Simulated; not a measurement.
# CH4BFSi: the cost of one run

All numbers below are computed with an electronic-structure code (UKS BHLYP-D4/6-31G).

## 1. The starting structure

Bond lengths: B1–Si2 1.908 Å, Si2–C3 1.782 Å, C3–F4 1.365 Å, B1–H5 1.171 Å, B1–H6 1.174 Å, Si2–H7 1.468 Å, C3–H8 1.081 Å. Angles: B1–Si2–C3 125.3°, B1–Si2–H7 128.9°, C3–Si2–H7 105.8°, Si2–B1–H5 120.6°, Si2–B1–H6 121.9°, H5–B1–H6 117.5°, Si2–C3–F4 120.7°, Si2–C3–H8 129.4°, F4–C3–H8 109.9°.

Structure file:

```xyz
8

B    -0.0680    1.6732   -0.3198
Si    0.4947   -0.1484   -0.3851
C    -0.2387   -1.4858    0.5363
F    -1.2897   -1.2577    1.3762
H    -0.9606    1.9963    0.3653
H     0.4565    2.5078   -0.9572
H     1.5823   -0.7510   -1.1663
H     0.0235   -2.5345    0.5507
```

## 2. Relaxing the start

The input, input.yaml:

```yaml
crystal:
  periodic: [false, false, false]
  atoms:
    - { symbol: B, position_ang: [-0.06804, 1.67325, -0.31984] }
    - { symbol: Si, position_ang: [0.49472, -0.14837, -0.38509] }
    - { symbol: C, position_ang: [-0.23875, -1.48576, 0.53626] }
    - { symbol: F, position_ang: [-1.28973, -1.25766, 1.37616] }
    - { symbol: H, position_ang: [-0.96055, 1.99627, 0.36526] }
    - { symbol: H, position_ang: [0.45653, 2.50776, -0.95717] }
    - { symbol: H, position_ang: [1.58229, -0.75099, -1.16625] }
    - { symbol: H, position_ang: [0.02353, -2.5345, 0.55067] }
magnetization:
  spin_polarized: true
basis:
  gaussian: { orbitals: "6-31G" }
hamiltonian:
  xc: { name: BHLYP }
  dispersion: d4
relax:
  f_tol: 0.02
  max_steps: 40
```

Command:

```console
dft run input.yaml --threads 1 --pin off --max-ram 2048MiB --backend cpu --events-out ev --progress --plain --runs-dir out
```

**Question.** How long does this run take on 1 thread of Intel Xeon 6975P-C (Granite Rapids), shared host, and how much memory does it need?

About 14 s, with a peak of 0.18 GiB.
